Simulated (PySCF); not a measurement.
# FeCl₃−: ligand-field states

Aim: compute the ligand-field states of FeCl₃−.

Computed with PySCF 2.14.0 and routines of our own; the level stands in each step. Atoms count from 0.

### 1 The system as given

4 atoms, charge -1, states of the metal's open shell are computed; geometry from: model geometry, bond lengths from ionic radii.

### 2 Ligand-field states: state-averaged CASSCF in water

Job settings and geometry (Å):

```
{"job": {"kind": "lf", "basis": {"metal": "x2c-TZVPall", "ligand": "x2c-SVPall"}, "nevpt": true, "solvent": "water"}, "charge": -1, "metal": "Fe", "open_shell": "d6"}
Fe     0.000000     0.000000     0.000000
Cl     2.310000     0.000000     0.000000
Cl    -1.155000     2.000519     0.000000
Cl    -1.155000    -2.000519     0.000000
```

With the program's defaults for keys left out, this is: state-averaged CASSCF of the metal d shell, SC-NEVPT2 on the averaged canonical orbitals, state-interaction spin-orbit coupling.

The run is started by

```console
$ OMP_NUM_THREADS=1 python lf_run.py task.json out
```

This one command runs all jobs of the session in turn.

Output:

```text
basis functions 102, electrons 78, active (6e, 5o)
stage 1: DIIS on the effective Fock matrix, level shift 0.30
cycle   1  E = -2648.4735404342  dE = -2.648e+03  max|g| = 3.312e+00
cycle   2  E = -2652.2760220944  dE = -3.802e+00  max|g| = 1.891e+00
cycle   3  E = -2653.3993233789  dE = -1.123e+00  max|g| = 1.392e+00
cycle   4  E = -2653.7715902929  dE = -3.723e-01  max|g| = 1.254e-01
cycle   5  E = -2653.7882794260  dE = -1.669e-02  max|g| = 1.157e-01
cycle   6  E = -2653.7808381895  dE =  7.441e-03  max|g| = 8.181e-02
cycle   7  E = -2653.7966819685  dE = -1.584e-02  max|g| = 5.773e-02
cycle   8  E = -2653.8049632628  dE = -8.281e-03  max|g| = 2.629e-02
cycle   9  E = -2653.8041578758  dE =  8.054e-04  max|g| = 3.460e-02
cycle  10  E = -2653.7994555699  dE =  4.702e-03  max|g| = 6.411e-02
cycle  11  E = -2653.7816336799  dE =  1.782e-02  max|g| = 1.251e-01
cycle  12  E = -2653.6970295106  dE =  8.460e-02  max|g| = 2.749e-01
cycle  13  E = -2653.4342675511  dE =  2.628e-01  max|g| = 5.184e-01
cycle  14  E = -2653.0731644486  dE =  3.611e-01  max|g| = 6.525e-01
cycle  15  E = -2652.8497829055  dE =  2.234e-01  max|g| = 6.779e-01
stage 2: quasi-Newton rotations from the point of smallest gradient
cycle  17  E = -2653.8057107582  dE = -7.475e-04  max|g| = 4.131e-02
cycle  18  E = -2653.8062753753  dE = -5.646e-04  max|g| = 3.183e-03
cycle  19  E = -2653.8062834792  dE = -8.104e-06  max|g| = 5.596e-04
cycle  20  E = -2653.8062842236  dE = -7.444e-07  max|g| = 1.240e-04
cycle  21  E = -2653.8062842530  dE = -2.939e-08  max|g| = 3.795e-05
cycle  22  E = -2653.8062842555  dE = -2.493e-09  max|g| = 5.086e-06
converged average energy = -2653.8062842555

 mult deg   label        CASSCF/cm-1   NEVPT2/cm-1
   5   1   5A1'                0.0           0.0
   5   2   5E''             1004.1        1386.8
   5   2   5E'              5347.7        6714.7
   3   2   3E''            21859.1       21177.9
   3   1   3A2''           22403.6       21226.7
   3   1   3A1''           22424.2       21234.4
   3   2   3E'             22238.3       21243.2
   3   2   3E''            24656.3       21843.1
   3   2   3E'             22946.3       21856.6
   3   1   3A2'            25220.9       22512.4
   3   1   3A2'            23564.9       22840.9
   3   2   3E''            23550.4       22893.9
   3   2   3E'             25429.6       23035.4
   3   2   3E''            26106.8       23578.9
   3   1   3A2''           26770.4       24765.5
   3   1   3A1''           26928.8       24915.6
   3   1   3A2'            27558.3       25715.5
   3   1   3A1'            28134.6       26137.2
   3   2   3E''            29519.3       28093.4
   3   2   3E'             30078.8       29111.1
   3   1   3A1''           30188.8       29392.9
   3   1   3A2''           30251.7       29410.6
   3   2   3E'             30965.6       30124.6
   1   1   1A1'            31724.4       30218.4
   1   1   1A2'            31727.1       30222.2
   1   2   1E''            32468.7       31289.7
   1   1   1A1'            33640.1       31367.2
   1   2   1E''            33857.8       31728.3
   1   2   1E'             33172.6       32142.8
   1   2   1E'             34150.4       32596.0
   1   1   1A2''           33835.2       32799.8
   1   1   1A1''           33926.7       32862.3
   3   2   3E''            37208.2       34100.8
   1   1   1A1''           36578.7       34704.0
   3   2   3E'             37451.3       34799.9
   1   1   1A2''           36664.4       34805.9
   1   2   1E'             36208.7       34831.8
   1   2   1E''            36005.7       35109.6
   1   2   1E'             41325.5       35136.9
   1   1   1A1'            36018.0       35239.1
   1   2   1E'             36915.3       35443.9
   3   1   3A1'            38451.6       35856.6
   1   1   1A1'            40299.1       36348.5
   1   2   1E''            44392.1       39107.3
   1   1   1A2''           46982.0       41025.3
   1   1   1A1''           46982.9       41042.3
   1   1   1A1'            47408.8       43151.4
   1   2   1E'             51176.2       46135.4
   1   2   1E''            52891.6       48347.5
   1   1   1A2'            53554.9       49224.8
   3   1   3A2''           56562.0       49466.1
   3   1   3A1''           56606.3       49517.5
   3   2   3E''            57753.9       50379.2
   3   1   3A2'            59220.3       51828.0
   3   2   3E'             60209.1       53778.8
   3   2   3E''            64529.8       58827.1
   1   2   1E'             66565.1       59180.8
   1   1   1A1'            67825.7       60474.3
   1   1   1A1''           67333.8       60549.9
   3   1   3A2'            66061.9       60668.9

spin-orbit levels / cm-1
      0.00  x1  5A1' 0.93 5E'' 0.06
     17.48  x1  5A1' 0.94 5E'' 0.06
     17.51  x1  5A1' 0.94 5E'' 0.06
     72.39  x2  5A1' 0.97 5E'' 0.03
   1292.93  x2  5E'' 1.00
   1431.39  x2  5E'' 0.96 5A1' 0.03
   1538.30  x1  5E'' 0.97
   1538.80  x1  5E'' 0.97
   1598.80  x1  5E'' 1.00
   1695.41  x1  5E'' 0.93 5A1' 0.06
   1744.55  x1  5E'' 0.97 5A1' 0.03
   1744.57  x1  5E'' 0.97 5A1' 0.03
   6433.14  x2  5E' 1.00
   6642.33  x1  5E' 1.00
   6642.44  x1  5E' 1.00
   6840.28  x1  5E' 1.00
   6840.99  x1  5E' 1.00
   7029.37  x2  5E' 1.00
   7209.69  x1  5E' 1.00
   7209.76  x1  5E' 1.00
  21051.29  x2  3E' 0.57 3E'' 0.16 3A1'' 0.14
  21053.25  x1  3A1'' 0.57 3E' 0.39
  21055.84  x1  3A2'' 0.58 3E' 0.38
  21076.01  x2  3E'' 0.52 3E' 0.47
  21088.34  x1  3E'' 1.00
  21088.36  x1  3E'' 1.00
  21121.43  x1  3A2'' 0.45 3A1'' 0.42 3E' 0.09
  21121.51  x1  3A2'' 0.45 3A1'' 0.42 3E' 0.09
  21457.34  x2  3E'' 0.57 3A1'' 0.22 3A2'' 0.21
  21504.83  x1  3E' 0.47 3E'' 0.41 3A2' 0.06
```

It took 7.4 s on 1 thread of Arm Neoverse V2, shared host; peak memory 0.26 GiB.

In short:

```tsv
quantity	value
spin-orbit constant ζ	395 cm⁻¹
```

Powder susceptibility:

```tsv
T (K)	χT (cm³ K/mol)	μ(eff)
2	0.657	2.29
5	1.619	3.60
10	2.718	4.66
20	3.425	5.23
30	3.644	5.40
50	3.803	5.51
75	3.862	5.56
100	3.886	5.57
150	3.913	5.59
200	3.937	5.61
250	3.962	5.63
300	3.989	5.65
```

### 3 Ligand-field states: state-averaged CASSCF (pyramidal angle at 95°) in water

Job settings and geometry (Å):

```
{"job": {"kind": "lf", "basis": {"metal": "x2c-TZVPall", "ligand": "x2c-SVPall"}, "nevpt": true, "solvent": "water", "reuse": true}, "charge": -1, "metal": "Fe", "open_shell": "d6"}
Fe     0.000000     0.000000     0.000000
Cl     2.301210     0.000000    -0.201330
Cl    -1.150605     1.992906    -0.201330
Cl    -1.150605    -1.992906    -0.201330
```

With the program's defaults for keys left out, this is: state-averaged CASSCF of the metal d shell, SC-NEVPT2 on the averaged canonical orbitals, state-interaction spin-orbit coupling.

Output:

```text
basis functions 102, electrons 78, active (6e, 5o)
start from the orbitals of the previous structure
stage 1: DIIS on the effective Fock matrix, level shift 0.30
cycle   1  E = -2653.5535691887  dE = -2.654e+03  max|g| = 7.732e-01
cycle   2  E = -2653.7686960543  dE = -2.151e-01  max|g| = 1.952e-01
cycle   3  E = -2653.7915609400  dE = -2.286e-02  max|g| = 6.689e-02
cycle   4  E = -2653.7558243148  dE =  3.574e-02  max|g| = 1.591e-01
cycle   5  E = -2653.6947239321  dE =  6.110e-02  max|g| = 2.384e-01
cycle   6  E = -2653.5189668546  dE =  1.758e-01  max|g| = 4.007e-01
cycle   7  E = -2653.3849285716  dE =  1.340e-01  max|g| = 4.835e-01
cycle   8  E = -2653.1593741606  dE =  2.256e-01  max|g| = 6.033e-01
cycle   9  E = -2652.8242669786  dE =  3.351e-01  max|g| = 7.493e-01
cycle  10  E = -2652.3139911844  dE =  5.103e-01  max|g| = 9.211e-01
cycle  11  E = -2651.7753907274  dE =  5.386e-01  max|g| = 1.069e+00
cycle  12  E = -2651.0791576433  dE =  6.962e-01  max|g| = 1.304e+00
cycle  13  E = -2649.9485035683  dE =  1.131e+00  max|g| = 1.636e+00
cycle  14  E = -2649.2238662067  dE =  7.246e-01  max|g| = 1.842e+00
cycle  15  E = -2650.0320398974  dE = -8.082e-01  max|g| = 1.614e+00
stage 2: quasi-Newton rotations from the point of smallest gradient
cycle  17  E = -2653.8045929408  dE = -1.303e-02  max|g| = 1.976e-02
cycle  18  E = -2653.8052605047  dE = -6.676e-04  max|g| = 2.551e-02
cycle  19  E = -2653.8054794496  dE = -2.189e-04  max|g| = 4.379e-03
cycle  20  E = -2653.8054913257  dE = -1.188e-05  max|g| = 5.365e-04
cycle  21  E = -2653.8054917849  dE = -4.592e-07  max|g| = 1.797e-04
cycle  22  E = -2653.8054918298  dE = -4.488e-08  max|g| = 3.145e-05
cycle  23  E = -2653.8054918318  dE = -2.026e-09  max|g| = 9.238e-06
converged average energy = -2653.8054918318

 mult deg   label        CASSCF/cm-1   NEVPT2/cm-1
   5   1   5A1                 0.0           0.0
   5   2   5E               1002.6        1375.8
   5   2   5E               5279.5        6632.2
   3   2   3E              21770.0       20959.1
   3   1   3A2             22290.0       21004.7
   3   2   3E              22168.0       21144.1
   3   1   3A1             22409.9       21248.3
   3   2   3E              22910.7       21784.6
   3   2   3E              24730.9       22041.5
   3   1   3A2             25167.2       22483.0
   3   2   3E              25317.0       22856.0
   3   2   3E              23574.2       22914.8
   3   1   3A2             23639.6       22970.0
   3   2   3E              26329.4       23936.2
   3   1   3A1             26692.0       24670.4
   3   1   3A2             26968.2       24939.9
   3   1   3A2             27513.2       25690.1
   3   1   3A1             28098.4       26089.7
   3   2   3E              29402.5       27963.6
   3   2   3E              30020.0       29034.2
   3   1   3A2             30181.7       29355.8
   3   1   3A1             30262.4       29405.9
   3   2   3E              30923.1       30056.1
   1   1   1A1             31636.1       30065.7
   1   1   1A2             31638.5       30072.9
   1   2   1E              32418.3       31190.0
   1   1   1A1             33319.2       31228.7
   1   2   1E              33734.7       31704.8
   1   2   1E              33123.2       31979.7
   1   2   1E              34137.2       32529.9
   1   1   1A1             33948.3       32611.3
   1   1   1A2             33930.5       32859.7
   3   2   3E              37080.3       34036.0
   3   2   3E              37506.5       34769.2
   1   1   1A2             36578.1       34769.3
   1   2   1E              36289.9       35011.8
   1   2   1E              35988.3       35040.6
   1   1   1A1             35959.2       35105.9
   1   1   1A1             36813.0       35108.8
   1   2   1E              41333.8       35157.8
   1   2   1E              36941.2       35484.7
   3   1   3A1             38366.9       35744.8
   1   1   1A1             40373.0       36513.9
   1   2   1E              44416.3       39125.3
   1   1   1A2             47011.8       41058.0
   1   1   1A1             46936.5       41221.1
   1   1   1A1             47358.6       42819.2
   1   2   1E              51136.0       46085.2
   1   2   1E              52838.2       48282.3
   1   1   1A2             53469.2       49116.1
   3   1   3A1             56596.0       49501.2
   3   1   3A2             56620.2       49520.0
   3   2   3E              57763.1       50376.3
   3   1   3A2             59189.2       51794.3
   3   2   3E              60170.0       53729.1
   3   2   3E              64388.1       58645.5
   1   2   1E              66466.2       59055.9
   1   1   1A1             67256.2       60236.7
   3   1   3A2             65939.3       60508.3
   1   1   1A2             67322.2       60523.6

spin-orbit levels / cm-1
      0.00  x1  5A1 0.93 5E 0.06
     17.57  x1  5A1 0.94 5E 0.06
     17.59  x1  5A1 0.94 5E 0.06
     72.75  x2  5A1 0.97 5E 0.03
   1284.92  x2  5E 1.00
   1422.47  x2  5E 0.96 5A1 0.03
   1527.97  x1  5E 0.97
   1528.35  x1  5E 0.97
   1586.86  x1  5E 1.00
   1683.92  x1  5E 0.93 5A1 0.06
   1731.15  x1  5E 0.97 5A1 0.03
   1731.16  x1  5E 0.97 5A1 0.03
   6354.40  x2  5E 1.00
   6561.89  x1  5E 1.00
   6562.04  x1  5E 1.00
   6758.71  x1  5E 1.00
   6758.89  x1  5E 1.00
   6946.34  x2  5E 1.00
   7125.65  x1  5E 1.00
   7125.72  x1  5E 1.00
  20836.84  x1  3E 0.48 3A2 0.39 3E 0.12
  20870.71  x1  3E 0.41 3A2 0.32 3E 0.24
  20870.74  x1  3E 0.41 3A2 0.32 3E 0.24
  20879.42  x1  3E 0.93 3A1 0.04
  20922.14  x1  3E 0.45 3E 0.41 3A2 0.10
  20922.20  x1  3E 0.45 3E 0.41 3A2 0.10
  20935.44  x1  3E 0.51 3A2 0.29 3E 0.17
  21047.32  x1  3E 0.47 3A1 0.43 3E 0.06
  21048.63  x1  3A2 0.33 3A1 0.21 3E 0.20
  21048.66  x1  3A2 0.33 3A1 0.21 3E 0.20
```

Run time: 4.8 s. Hardware: 1 thread of Arm Neoverse V2, shared host; peak memory 0.27 GiB.

In short:

```tsv
quantity	value
spin-orbit constant ζ	395 cm⁻¹
```

Powder susceptibility:

```tsv
T (K)	χT (cm³ K/mol)	μ(eff)
2	0.654	2.29
20	3.425	5.23
100	3.889	5.58
300	3.992	5.65
```

### 4 Ligand-field states: state-averaged CASSCF (pyramidal angle at 100°) in water

Job settings and geometry (Å):

```
{"job": {"kind": "lf", "basis": {"metal": "x2c-TZVPall", "ligand": "x2c-SVPall"}, "nevpt": true, "solvent": "water", "reuse": true}, "charge": -1, "metal": "Fe", "open_shell": "d6"}
Fe     0.000000     0.000000     0.000000
Cl     2.274906     0.000000    -0.401127
Cl    -1.137453     1.970126    -0.401127
Cl    -1.137453    -1.970126    -0.401127
```

With the program's defaults for keys left out, this is: state-averaged CASSCF of the metal d shell, SC-NEVPT2 on the averaged canonical orbitals, state-interaction spin-orbit coupling.

Output:

```text
basis functions 102, electrons 78, active (6e, 5o)
start from the orbitals of the previous structure
stage 1: DIIS on the effective Fock matrix, level shift 0.30
cycle   1  E = -2653.5550618048  dE = -2.654e+03  max|g| = 7.447e-01
cycle   2  E = -2653.7664630897  dE = -2.114e-01  max|g| = 1.880e-01
cycle   3  E = -2653.7889665812  dE = -2.250e-02  max|g| = 6.952e-02
cycle   4  E = -2653.7526848273  dE =  3.628e-02  max|g| = 1.487e-01
cycle   5  E = -2653.6901952113  dE =  6.249e-02  max|g| = 2.262e-01
cycle   6  E = -2653.5108552845  dE =  1.793e-01  max|g| = 3.955e-01
cycle   7  E = -2653.3768938657  dE =  1.340e-01  max|g| = 4.815e-01
cycle   8  E = -2653.1429176163  dE =  2.340e-01  max|g| = 6.102e-01
cycle   9  E = -2652.7924538399  dE =  3.505e-01  max|g| = 7.517e-01
cycle  10  E = -2652.2327262055  dE =  5.597e-01  max|g| = 9.154e-01
cycle  11  E = -2651.6590392461  dE =  5.737e-01  max|g| = 1.108e+00
cycle  12  E = -2650.7080175060  dE =  9.510e-01  max|g| = 1.420e+00
cycle  13  E = -2649.4087329246  dE =  1.299e+00  max|g| = 1.777e+00
cycle  14  E = -2649.3252054061  dE =  8.353e-02  max|g| = 1.792e+00
cycle  15  E = -2650.1506310402  dE = -8.254e-01  max|g| = 1.567e+00
stage 2: quasi-Newton rotations from the point of smallest gradient
cycle  17  E = -2653.8021700943  dE = -1.320e-02  max|g| = 1.986e-02
cycle  18  E = -2653.8028426185  dE = -6.725e-04  max|g| = 2.533e-02
cycle  19  E = -2653.8030593976  dE = -2.168e-04  max|g| = 4.463e-03
cycle  20  E = -2653.8030716273  dE = -1.223e-05  max|g| = 5.476e-04
cycle  21  E = -2653.8030721000  dE = -4.727e-07  max|g| = 1.735e-04
cycle  22  E = -2653.8030721473  dE = -4.734e-08  max|g| = 3.032e-05
cycle  23  E = -2653.8030721494  dE = -2.137e-09  max|g| = 8.724e-06
converged average energy = -2653.8030721494

 mult deg   label        CASSCF/cm-1   NEVPT2/cm-1
   5   1   5A1                 0.0           0.0
   5   2   5E                995.9        1342.3
   5   2   5E               5083.4        6395.1
   3   2   3E              21535.7       20413.2
   3   1   3A2             21969.8       20479.3
   3   2   3E              21973.8       20882.6
   3   1   3A1             22420.5       21305.1
   3   2   3E              22859.8       21704.9
   3   2   3E              24781.2       22253.8
   3   1   3A2             25077.9       22520.4
   3   2   3E              23574.9       22818.2
   3   2   3E              25348.0       23021.0
   3   1   3A2             23750.9       23105.4
   3   1   3A1             26459.8       24378.8
   3   2   3E              26745.5       24547.6
   3   1   3A2             27002.6       24911.4
   3   1   3A2             27415.1       25671.7
   3   1   3A1             28010.1       25975.4
   3   2   3E              29069.8       27584.8
   3   2   3E              29847.5       28811.1
   3   1   3A2             30170.3       29266.7
   3   1   3A1             30283.2       29389.7
   1   1   1A1             31315.6       29449.4
   1   1   1A2             31393.4       29670.9
   3   2   3E              30802.6       29870.7
   1   1   1A1             32841.7       30714.7
   1   2   1E              32249.8       30834.9
   1   2   1E              32892.6       31363.8
   1   2   1E              33607.2       31907.7
   1   2   1E              34053.9       32401.3
   1   1   1A1             33993.6       32592.5
   1   1   1A2             33940.4       32855.0
   3   2   3E              36818.1       33754.8
   3   2   3E              37555.9       34763.1
   1   1   1A1             35832.3       34897.1
   1   1   1A2             36552.9       34904.7
   1   2   1E              35965.3       35011.3
   1   2   1E              36364.0       35123.7
   1   2   1E              41351.8       35212.2
   3   1   3A1             38120.8       35421.9
   1   1   1A1             37093.0       35570.9
   1   2   1E              37059.1       35700.4
   1   1   1A1             40565.1       36951.6
   1   2   1E              44491.2       39192.3
   1   1   1A2             47103.4       41123.6
   1   1   1A1             46690.0       41658.4
   1   1   1A1             47335.6       41999.3
   1   2   1E              51019.9       45943.5
   1   2   1E              52679.9       48091.8
   1   1   1A2             53218.6       48799.8
   3   1   3A2             56661.1       49530.4
   3   1   3A1             56695.0       49606.5
   3   2   3E              57786.2       50367.3
   3   1   3A2             59098.1       51696.0
   3   2   3E              60060.3       53589.3
   3   2   3E              63977.8       58119.4
   1   2   1E              66194.4       58709.2
   1   1   1A1             66848.7       59652.0
   3   1   3A2             65581.4       60033.9
   1   1   1A2             67288.3       60448.9

spin-orbit levels / cm-1
      0.00  x1  5A1 0.93 5E 0.07
     17.79  x1  5A1 0.94 5E 0.06
     17.81  x1  5A1 0.94 5E 0.06
     73.72  x2  5A1 0.96 5E 0.03
   1260.89  x1  5E 1.00
   1260.92  x1  5E 1.00
   1395.19  x2  5E 0.96 5A1 0.03
   1495.92  x1  5E 0.97
   1496.20  x1  5E 0.97
   1549.86  x1  5E 1.00
   1648.23  x1  5E 0.93 5A1 0.07
   1689.51  x1  5E 0.97 5A1 0.03
   1689.52  x1  5E 0.97 5A1 0.03
   6129.38  x2  5E 1.00
   6331.37  x1  5E 1.00
   6331.74  x1  5E 1.00
   6523.68  x1  5E 1.00
   6523.80  x1  5E 1.00
   6707.21  x2  5E 1.00
   6882.93  x1  5E 1.00
   6882.99  x1  5E 1.00
  20300.83  x1  3E 0.62 3A2 0.35
  20353.81  x1  3E 0.56 3A2 0.35 3E 0.07
  20355.00  x1  3E 0.56 3A2 0.35 3E 0.08
  20395.04  x1  3E 0.97
  20480.09  x1  3E 0.75 3E 0.18 3A2 0.05
  20480.39  x1  3E 0.75 3E 0.18 3A2 0.04
  20542.33  x1  3A2 0.49 3E 0.35 3E 0.12
  20612.09  x1  3A2 0.50 3E 0.40 3E 0.07
  20613.60  x1  3A2 0.49 3E 0.40 3E 0.07
```

Run time: 4.8 s. Hardware: 1 thread of Arm Neoverse V2, shared host; peak memory 0.27 GiB.

In short:

```tsv
quantity	value
spin-orbit constant ζ	395 cm⁻¹
```

Powder susceptibility:

```tsv
T (K)	χT (cm³ K/mol)	μ(eff)
2	0.648	2.28
20	3.426	5.23
100	3.899	5.58
300	4.002	5.66
```

(Part 1 of 2 ends here.)
